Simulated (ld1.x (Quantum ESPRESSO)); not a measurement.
# Nickel: generating and testing an ultrasoft potential

Aim: build the potential from the settings below, then test how well it stands in for the atom: other configurations, scattering, ghost states and the plane-wave cutoff that it needs.

The numbers are computed with ld1.x (Quantum ESPRESSO) 7.5 (PBE, scalar-relativistic, spin-unpolarised reference atom).

## 1. Starting point

The settings as typed:

* element: nickel (Ni, Z = 28)
* type: ultrasoft
* frozen core: [Ne]
* valence charge: 18
* reference configuration: 3s2 3p6 3d8 4s2 4p0
* partial waves: 3s (bound): rcut 1.10, rcutus 1.25 bohr; 4s (bound): rcut 1.10, rcutus 1.25 bohr; 3p (bound): rcut 1.15, rcutus 1.35 bohr; 4p (bound, empty): rcut 1.15, rcutus 1.35 bohr; 3d (bound): rcut 0.70, rcutus 0.95 bohr; 3d channel at 4.15 Ry: rcut 0.70, rcutus 0.95 bohr
* local potential: all-electron potential smoothed inside 1.25 bohr (lloc = -1)
* core correction: a·sin(br)/r model core, default radius (core density twice the valence density)
* augmentation charge: PSQ, radius 0.55 bohr

The outer shells as boxes (Hund's rule for the drawing; the calculation is spin-unpolarised):

```
[Ne] core
3s [↑↓]
3p [↑↓][↑↓][↑↓]
3d [↑↓][↑↓][↑↓][↑ ][↑ ]
4s [↑↓]
4p [  ][  ][  ]
```

## 2. Generation

File Ni.in:

```
 &input
   title='Ni', zed=28., rel=1, dft='PBE', iswitch=3,
   config='[Ar] 3d8 4s2 4p0',
   nld=3, rlderiv=1.50, eminld=-10.0, emaxld=5.0, deld=0.04
 /
 &inputp
   pseudotype=3, tm=.true., lloc=-1, rcloc=1.25,
   nlcc=.true.,
   which_augfun='PSQ', rmatch_augfun=0.55,
   file_pseudopw='Ni.UPF', file_wfcaegen='ae.wfc', file_wfcncgen='nc.wfc', file_beta='beta', file_chi='chi', file_wfcusgen='us.wfc'
 /
6
3S  1  0   2.00   0.00  1.10  1.25  0.0
4S  2  0   2.00   0.00  1.10  1.25  0.0
3P  2  1   6.00   0.00  1.15  1.35  0.0
4P  3  1   0.00   0.00  1.15  1.35  0.0
3D  3  2   8.00   0.00  0.70  0.95  0.0
3D  3  2   0.00   4.15  0.70  0.95  0.0
 &test
   configts(1)='3s2 3p6 3d8 4s2 4p0'
 /
```

Command:

```console
ld1.x < Ni.in > Ni.out
```

Output in Ni.out (without the banner and most projector matrices):

```text
     Program LD1 v.7.5
     --------------------------- All-electron run ----------------------------

     Ni
     scalar relativistic calculation

     atomic number is 28.00
     dft =PBE   lsd =0 sic =0 latt =0  beta=0.20 tr2=1.0E-14
     Exchange-correlation= PBE
                           (   1   4   3   4   0   0   0)
     mesh =1195 r(mesh) =  98.77016 a.u. xmin = -7.00 dx = 0.01250
     1 Ry =  13.60569312 eV, c = 137.03599908

     n l     nl                  e(Ry)          e(Ha)          e(eV)
     1 0     1S 1( 2.00)      -603.5861      -301.7930     -8212.2067
     2 0     2S 1( 2.00)       -72.1633       -36.0817      -981.8319
     2 1     2P 1( 6.00)       -62.0831       -31.0415      -844.6830
     3 0     3S 1( 2.00)        -8.1627        -4.0813      -111.0590
     3 1     3P 1( 6.00)        -5.2469        -2.6235       -71.3877
     3 2     3D 1( 8.00)        -0.6522        -0.3261        -8.8739
     4 0     4S 1( 2.00)        -0.4147        -0.2074        -5.6426
     4 1     4P 1( 0.00)        -0.0900        -0.0450        -1.2251

     final scf error:  5.8E-15 reached in  36 iterations

     Etot =   -3041.077413 Ry,   -1520.538706 Ha,  -41375.966038 eV

     Ekin =    3083.311555 Ry,    1541.655777 Ha,   41950.590818 eV
     Encl =   -7298.922555 Ry,   -3649.461277 Ha,  -99306.900411 eV
     Eh   =    1300.991314 Ry,     650.495657 Ha,   17700.888570 eV
     Exc  =    -126.457726 Ry,     -63.228863 Ha,   -1720.545015 eV

     normalization and overlap integrals

     s(1S/1S) =  1.000000  <r> =   0.0541  <r2> =    0.0039  r(max) =   0.0353
     s(2S/2S) =  1.000000  <r> =   0.2449  <r2> =    0.0708  r(max) =   0.2055
     s(2P/2P) =  1.000000  <r> =   0.2153  <r2> =    0.0569  r(max) =   0.1641
     s(3S/3S) =  1.000000  <r> =   0.7400  <r2> =    0.6327  r(max) =   0.6410
     s(3P/3P) =  1.000000  <r> =   0.7785  <r2> =    0.7159  r(max) =   0.6491
     s(3D/3D) =  1.000000  <r> =   1.0109  <r2> =    1.3884  r(max) =   0.6331
     s(4S/4S) =  1.000000  <r> =   2.8073  <r2> =    9.2343  r(max) =   2.2374
     s(4P/4P) =  1.000000  <r> =   4.3854  <r2> =   23.4935  r(max) =   3.1750

     ------------------------ End of All-electron run ------------------------

     --------------------- Generating US pseudopotential ---------------------

      Generating local potential from pseudized AE potential:
      Matching radius rcloc =   1.2500

      Local pseudo, rcloc= 1.243 Estimated cut-off energy=    16.12 Ry

      Computing core charge for nlcc:

       r > 0.35 : true rho core
       r < 0.35 : rho core = a sin(br)/r    a=  64.69  b=   7.53

      Integrated core pseudo-charge :   4.09
      Wfc-us  3S rcutus= 1.243  Estimated cut-off energy=    35.12 Ry
      Wfc-us  4S rcutus= 1.243  Estimated cut-off energy=    71.77 Ry
      Wfc-us  3P rcutus= 1.340  Estimated cut-off energy=    47.21 Ry
      Wfc-us  4P rcutus= 1.340  Estimated cut-off energy=    88.76 Ry
      Wfc-us  3D rcutus= 0.944  Estimated cut-off energy=   127.49 Ry
      Wfc-us  3D rcutus= 0.944  Estimated cut-off energy=   167.19 Ry

     Q pseudized with Bessel functions
     Expected ecutrho=    1256.2092 due to l1=  2   l2=  2

     ------------------- End of pseudopotential generation -------------------

     [... the all-electron block is printed once more ...]


     Computing logarithmic derivative in   1.50918
     Computing logarithmic derivative in   1.50918
     Computing the partial wave expansion
     R is outside the sphere for l=    0 j= 0.00
     R is outside the sphere for l=    0 j= 0.00
     R is outside the sphere for l=    1 j= 0.00
     R is outside the sphere for l=    1 j= 0.00
     R is outside the sphere for l=    2 j= 0.00
     R is outside the sphere for l=    2 j= 0.00

     ---------------------- Testing the pseudopotential ----------------------

     Ni
     scalar relativistic calculation

     atomic number is 28.00   valence charge is 18.00
     dft =PBE   lsd =0 sic =0 latt =0  beta=0.20 tr2=1.0E-14
     mesh =1195 r(mesh) =  98.77016 xmin = -7.00 dx = 0.01250

     n l     nl             e AE (Ry)        e PS (Ry)    De AE-PS (Ry)
     1 0     3S   1( 2.00)       -8.16269       -8.16263       -0.00006
     2 1     3P   1( 6.00)       -5.24690       -5.24686       -0.00005
     3 2     3D   1( 8.00)       -0.65222       -0.65218       -0.00003
     2 0     4S   1( 2.00)       -0.41473       -0.41471       -0.00001
     3 1     4P   1( 0.00)       -0.09004       -0.09004       -0.00001

     eps = 1.4E-15  iter =  6

     Etot =   -3041.077413 Ry,   -1520.538706 Ha,  -41375.966038 eV
     Etotps =  -356.549213 Ry,    -178.274606 Ha,   -4851.099171 eV

     Ekin =     126.780857 Ry,      63.390429 Ha,    1724.941441 eV
     Encl =    -717.536916 Ry,    -358.768458 Ha,   -9762.587082 eV
     Ehrt =     295.581619 Ry,     147.790809 Ha,    4021.592799 eV
     Ecxc =     -52.461579 Ry,     -26.230789 Ha,    -713.776139 eV
     (Ecc =     -16.250184 Ry,      -8.125092 Ha,    -221.095013 eV)
     Epseu=      -8.913195 Ry,      -4.456597 Ha,    -121.270191 eV

     ---------------------- End of pseudopotential test ----------------------
```

It took 1.9 s on 1 thread of Neoverse-V1, shared host. (Generation and the later configuration tests together.)

Partial waves on a coarse radial grid (AE all-electron, PS pseudo):

```csv
r (bohr),3d AE,3d PS
0.068,0.0384,0.0040
0.135,0.1769,0.0303
0.202,0.3664,0.0943
0.270,0.5571,0.2030
0.338,0.7171,0.3486
0.405,0.8355,0.5108
0.473,0.9167,0.6715
0.540,0.9625,0.8045
0.608,0.9809,0.8986
0.675,0.9780,0.9459
0.742,0.9602,0.9533
0.810,0.9318,0.9324
0.878,0.8966,0.8970
0.945,0.8579,0.8579
1.013,0.8167,0.8167
1.080,0.7755,0.7755
1.148,0.7339,0.7339
1.215,0.6938,0.6938
1.283,0.6546,0.6546
1.350,0.6174,0.6174
1.418,0.5815,0.5815
1.485,0.5480,0.5480
1.553,0.5157,0.5157
1.620,0.4858,0.4858
1.688,0.4571,0.4571
1.755,0.4305,0.4305
```

## 3. Transferability test

File Ni.test.in:

```
 &input
   title='Ni', zed=28., rel=1, dft='PBE', iswitch=2,
   config='[Ar] 3d8 4s2 4p0'
 /
 &test
   file_pseudo='Ni.UPF', nconf=8,
   configts(1)='3s2 3p6 3d8 4s2 4p0',
   configts(2)='3s2 3p6 3d8 4s1 4p0',
   configts(3)='3s2 3p6 3d8 4s0 4p0',
   configts(4)='3s2 3p6 3d7 4s0 4p0',
   configts(5)='3s2 3p6 3d9 4s1 4p0',
   configts(6)='3s2 3p6 3d7 4s2 4p1',
   configts(7)='3s2 3p6 3d8 4s0 4p2',
   configts(8)='3s2 3p6 3d8 4s0 4p1'
 /
```

Command:

```console
ld1.x < Ni.test.in > Ni.test.out
```

Ni.test.out, the pseudopotential blocks:

```text
     ---------------------- Testing the pseudopotential ----------------------

     Ni
     scalar relativistic calculation

     atomic number is 28.00   valence charge is 18.00
     dft =PBE   lsd =0 sic =0 latt =0  beta=0.20 tr2=1.0E-14
     mesh =1195 r(mesh) =  98.77016 xmin = -7.00 dx = 0.01250

     n l     nl             e AE (Ry)        e PS (Ry)    De AE-PS (Ry)
     1 0     3S   1( 2.00)       -8.16269       -8.16263       -0.00006
     2 1     3P   1( 6.00)       -5.24690       -5.24686       -0.00005
     3 2     3D   1( 8.00)       -0.65222       -0.65218       -0.00003
     2 0     4S   1( 2.00)       -0.41473       -0.41471       -0.00001
     3 1     4P   1( 0.00)       -0.09004       -0.09004       -0.00001

     eps = 1.4E-15  iter =  6

     Etot =   -3041.077413 Ry,   -1520.538706 Ha,  -41375.966038 eV
     Etotps =  -356.549213 Ry,    -178.274606 Ha,   -4851.099171 eV

     Ekin =     126.780857 Ry,      63.390429 Ha,    1724.941441 eV
     Encl =    -717.536916 Ry,    -358.768458 Ha,   -9762.587082 eV
     Ehrt =     295.581619 Ry,     147.790809 Ha,    4021.592799 eV
     Ecxc =     -52.461579 Ry,     -26.230789 Ha,    -713.776139 eV
     (Ecc =     -16.250184 Ry,      -8.125092 Ha,    -221.095013 eV)
     Epseu=      -8.913195 Ry,      -4.456597 Ha,    -121.270191 eV

     ---------------------- End of pseudopotential test ----------------------

     ---------------------- Testing the pseudopotential ----------------------

     Ni
     [...]
     n l     nl             e AE (Ry)        e PS (Ry)    De AE-PS (Ry)
     1 0     3S   1( 2.00)       -8.83216       -8.83192       -0.00024
     2 1     3P   1( 6.00)       -5.91742       -5.91710       -0.00031
     3 2     3D   1( 8.00)       -1.31740       -1.31740        0.00000
     2 0     4S   1( 1.00)       -0.96899       -0.96896       -0.00002
     3 1     4P   1( 0.00)       -0.55731       -0.55729       -0.00001

     eps = 1.4E-15  iter =  9

     Etot =   -3040.392221 Ry,   -1520.196111 Ha,  -41366.643535 eV
     Etotps =  -355.863971 Ry,    -177.931986 Ha,   -4841.775988 eV
     dEtot_ae =       0.685191 Ry
     dEtot_ps =       0.685241 Ry,   Delta E=      -0.000050 Ry

     [...]
     ---------------------- End of pseudopotential test ----------------------

     ---------------------- Testing the pseudopotential ----------------------

     Ni
     [...]
     n l     nl             e AE (Ry)        e PS (Ry)    De AE-PS (Ry)
     1 0     3S   1( 2.00)       -9.60968       -9.60915       -0.00052
     2 1     3P   1( 6.00)       -6.69549       -6.69476       -0.00073
     3 2     3D   1( 8.00)       -2.08483       -2.08488        0.00005
     2 0     4S   1( 0.00)       -1.59120       -1.59114       -0.00005
     3 1     4P   1( 0.00)       -1.10409       -1.10410        0.00001

     eps = 3.8E-15  iter =  9

     Etot =   -3039.116953 Ry,   -1519.558476 Ha,  -41349.292622 eV
     Etotps =  -354.588616 Ry,    -177.294308 Ha,   -4824.423895 eV
     dEtot_ae =       1.960460 Ry
     dEtot_ps =       1.960597 Ry,   Delta E=      -0.000137 Ry

     [...]
     ---------------------- End of pseudopotential test ----------------------

     ---------------------- Testing the pseudopotential ----------------------

     Ni
     [...]
     n l     nl             e AE (Ry)        e PS (Ry)    De AE-PS (Ry)
     1 0     3S   1( 2.00)      -11.06764      -11.06810        0.00046
     2 1     3P   1( 6.00)       -8.13681       -8.13700        0.00019
     3 2     3D   1( 7.00)       -3.45909       -3.45916        0.00007
     2 0     4S   1( 0.00)       -2.46040       -2.46031       -0.00009
     3 1     4P   1( 0.00)       -1.87049       -1.87170        0.00121

     eps = 2.2E-15  iter =  9

     Etot =   -3036.363194 Ry,   -1518.181597 Ha,  -41311.825830 eV
     Etotps =  -351.834665 Ry,    -175.917332 Ha,   -4786.954481 eV
     dEtot_ae =       4.714218 Ry
     dEtot_ps =       4.714548 Ry,   Delta E=      -0.000329 Ry

     [...]
     ---------------------- End of pseudopotential test ----------------------

     ---------------------- Testing the pseudopotential ----------------------

     Ni
     [...]
     n l     nl             e AE (Ry)        e PS (Ry)    De AE-PS (Ry)
     1 0     3S   1( 2.00)       -7.79144       -7.79077       -0.00067
     2 1     3P   1( 6.00)       -4.88542       -4.88450       -0.00092
     3 2     3D   1( 9.00)       -0.34135       -0.34146        0.00011
     2 0     4S   1( 1.00)       -0.33017       -0.33014       -0.00003
     3 1     4P   1( 0.00)       -0.05529       -0.05532        0.00003

     eps = 3.2E-15  iter = 14

     Etot =   -3041.194656 Ry,   -1520.597328 Ha,  -41377.561212 eV
     Etotps =  -356.666479 Ry,    -178.333239 Ha,   -4852.694655 eV
     dEtot_ae =      -0.117243 Ry
     dEtot_ps =      -0.117266 Ry,   Delta E=       0.000023 Ry

     [...]
     ---------------------- End of pseudopotential test ----------------------

     ---------------------- Testing the pseudopotential ----------------------

     Ni
     [...]
     n l     nl             e AE (Ry)        e PS (Ry)    De AE-PS (Ry)
     1 0     3S   1( 2.00)       -8.77313       -8.77375        0.00062
     2 1     3P   1( 6.00)       -5.84367       -5.84446        0.00079
     3 2     3D   1( 7.00)       -1.19138       -1.19091       -0.00046
     2 0     4S   1( 2.00)       -0.59353       -0.59342       -0.00011
     3 1     4P   1( 1.00)       -0.19240       -0.19244        0.00004

     eps = 6.6E-15  iter = 13

     Etot =   -3040.302371 Ry,   -1520.151185 Ha,  -41365.421059 eV
     Etotps =  -355.774328 Ry,    -177.887164 Ha,   -4840.556322 eV
     dEtot_ae =       0.775042 Ry
     dEtot_ps =       0.774885 Ry,   Delta E=       0.000157 Ry

     [...]
     ---------------------- End of pseudopotential test ----------------------

     ---------------------- Testing the pseudopotential ----------------------

     Ni
     [...]
     n l     nl             e AE (Ry)        e PS (Ry)    De AE-PS (Ry)
     1 0     3S   1( 2.00)       -8.43277       -8.43253       -0.00023
     2 1     3P   1( 6.00)       -5.51766       -5.51731       -0.00035
     3 2     3D   1( 8.00)       -0.91464       -0.91456       -0.00008
     2 0     4S   1( 0.00)       -0.57727       -0.57724       -0.00002
     3 1     4P   1( 2.00)       -0.20709       -0.20708       -0.00002

     eps = 2.5E-15  iter = 12

     Etot =   -3040.379002 Ry,   -1520.189501 Ha,  -41366.463673 eV
     Etotps =  -355.850748 Ry,    -177.925374 Ha,   -4841.596078 eV
     dEtot_ae =       0.698411 Ry
     dEtot_ps =       0.698464 Ry,   Delta E=      -0.000053 Ry

     [...]
     ---------------------- End of pseudopotential test ----------------------

     ---------------------- Testing the pseudopotential ----------------------

     Ni
     [...]
     n l     nl             e AE (Ry)        e PS (Ry)    De AE-PS (Ry)
     1 0     3S   1( 2.00)       -8.95416       -8.95377       -0.00039
     2 1     3P   1( 6.00)       -6.03947       -6.03895       -0.00053
     3 2     3D   1( 8.00)       -1.43468       -1.43458       -0.00010
     2 0     4S   1( 0.00)       -1.04178       -1.04173       -0.00005
     3 1     4P   1( 1.00)       -0.61777       -0.61774       -0.00003

     eps = 2.8E-15  iter = 10

     Etot =   -3039.974426 Ry,   -1519.987213 Ha,  -41360.959135 eV
     Etotps =  -355.446159 Ry,    -177.723080 Ha,   -4836.091367 eV
     dEtot_ae =       1.102987 Ry
     dEtot_ps =       1.103053 Ry,   Delta E=      -0.000066 Ry

     [...]
     ---------------------- End of pseudopotential test ----------------------
```

Excitation and ionisation energies from 3s2 3p6 3d8 4s2 4p0, with the error of the potential.

```tsv
valence configuration	charge	ΔE all-electron (eV)	error AE − PS (meV)
3s2 3p6 3d8 4s1 4p0	+1	9.322	-0.7
3s2 3p6 3d8 4s0 4p0	+2	26.673	-1.9
3s2 3p6 3d7 4s0 4p0	+3	64.140	-4.5
3s2 3p6 3d9 4s1 4p0	0	-1.595	+0.3
3s2 3p6 3d7 4s2 4p1	0	10.545	+2.1
3s2 3p6 3d8 4s0 4p2	0	9.502	-0.7
3s2 3p6 3d8 4s0 4p1	+1	15.007	-0.9
```

## 4. Logarithmic derivatives

Taken from the files of the generation run. The phase is arctan(r·u′/u) with u = r·R, unwrapped, with energies in Ry. A pole is an energy at which the radial function vanishes at the test radius. The pseudo phase is shifted by a multiple of π to meet the all-electron one at the reference energy. Levels narrower than the energy grid can be missing from the poles. The last column is the largest difference on the grid between −1 and +1 Ry.

| channel | radius (bohr) | reference (Ry) | poles AE | poles PS | window around the reference with phases within 0.05 rad (Ry) | largest difference near zero (rad) |
| --- | --- | --- | --- | --- | --- | --- |
| s | 1.51 | -0.41 | -7.77 | -7.77 | the whole range | 0.000 |
| p | 1.51 | -0.09 | -4.68 | -4.68 | below 3.0 | 0.001 |
| d | 1.51 | -0.65 | 0.37 | 0.37 | the whole range | 0.000 |

Phases (rad) along the scan:

```csv
E (Ry),p AE,p PS,s AE,s PS
-10.00,1.324,1.322,1.251,1.251
-9.52,1.313,1.311,1.194,1.195
-9.04,1.300,1.297,1.055,1.055
-8.56,1.283,1.280,0.203,0.204
-8.08,1.261,1.259,-1.400,-1.400
-7.60,1.231,1.228,-1.618,-1.618
-7.12,1.185,1.182,-1.692,-1.692
-6.64,1.100,1.097,-1.733,-1.733
-6.16,0.888,0.884,-1.761,-1.761
-5.68,-0.091,-0.096,-1.784,-1.784
-5.20,-1.301,-1.301,-1.805,-1.804
-4.72,-1.560,-1.560,-1.824,-1.824
-4.24,-1.658,-1.659,-1.844,-1.844
-3.76,-1.713,-1.714,-1.865,-1.864
-3.28,-1.752,-1.753,-1.887,-1.887
-2.80,-1.783,-1.784,-1.912,-1.912
-2.32,-1.811,-1.812,-1.941,-1.941
-1.84,-1.838,-1.839,-1.974,-1.974
-1.36,-1.866,-1.866,-2.014,-2.014
-0.88,-1.895,-1.896,-2.063,-2.063
-0.40,-1.929,-1.929,-2.125,-2.125
0.08,-1.967,-1.967,-2.205,-2.205
0.56,-2.012,-2.013,-2.312,-2.311
1.04,-2.068,-2.070,-2.458,-2.457
1.52,-2.140,-2.144,-2.660,-2.659
2.00,-2.233,-2.243,-2.932,-2.929
2.48,-2.361,-2.383,-3.258,-3.253
2.96,-2.538,-2.588,-3.582,-3.574
3.44,-2.784,-2.885,-3.847,-3.839
3.92,-3.102,-3.268,-4.044,-4.036
4.40,-3.446,-3.654,-4.186,-4.178
4.88,-3.748,-3.957,-4.289,-4.282
```

## 5. Cutoff and ghost test in a Bessel basis

A separate test, outside the generator: the pseudo-atom's Hamiltonian at the reference potential is diagonalised in spherical Bessel functions j_l(qr) that vanish at 20 bohr, with q² up to the cutoff.

All-electron valence levels (Ry): 3s -8.1627, 4s -0.4147, 3p -5.2469, 4p -0.0900, 3d -0.6522. The lowest levels of each channel (Ry) by cutoff; the last column sums, over occupied levels, occupation times the distance from the level at 400 Ry. A positive value at high cutoff is not a bound level.

```csv
cutoff (Ry),s #1,s #2,p #1,p #2,d #1,f #1,Σ f·Δε (mRy)
8,-7.0135,-0.2751,-3.2357,-0.0253,0.0619,0.1130,20359.9
15,-7.8819,-0.3454,-4.7493,-0.0512,0.0616,0.1130,9397.6
25,-8.1287,-0.3819,-5.1645,-0.0635,0.0609,0.1130,6335.0
40,-8.1619,-0.4044,-5.2417,-0.0719,0.0510,0.1130,5681.3
55,-8.1622,-0.4133,-5.2460,-0.0825,-0.2316,0.1130,3375.3
80,-8.1627,-0.4146,-5.2468,-0.0898,-0.5679,0.1130,677.1
110,-8.1627,-0.4147,-5.2469,-0.0900,-0.6483,0.1130,32.9
160,-8.1627,-0.4148,-5.2469,-0.0900,-0.6514,0.1130,7.7
230,-8.1627,-0.4148,-5.2470,-0.0900,-0.6522,0.1130,1.0
260,-8.1628,-0.4148,-5.2470,-0.0900,-0.6523,0.1130,0.7
350,-8.1628,-0.4148,-5.2470,-0.0900,-0.6523,0.1130,0.1
400,-8.1628,-0.4148,-5.2470,-0.0900,-0.6523,0.1130,0.0
```

The sum stays within 10 mRy from 160 Ry and within 1 mRy from 260 Ry. The sum leaves out empty levels, which can need more. Ghost test: no level below the all-electron spectrum of its channel (s, p, d, f tested).

## 6. Results

| quantity | value |
| --- | --- |
| cutoffs for 10 and 1 mRy, occupied levels | 160 Ry and 260 Ry |
| bound ghosts | none found |
| largest test error (AE − PS) | -4.5 meV, for 3s2 3p6 3d7 4s0 4p0 |
| largest phase difference near zero energy, channels read | 0.001 rad |
| lowest eigenvalue of the overlap (Bessel basis) | 0.001 (s) |
| density cutoff estimated by the generator | 1256 Ry |

The overlap operator is nearly singular (0.001). By total energies transferability is very good: the largest error is 4.5 meV on 64.1 eV, for 3s2 3p6 3d7 4s0 4p0. The potential is very hard: the looser tolerance needs 160 Ry. The slowest occupied level is 3d: taken alone it needs 160 Ry to come within 1 mRy, against 60 Ry for 4s. No bound ghost shows below the valence levels. Near zero energy the phases of the channels with partial waves agree within 0.001 rad.
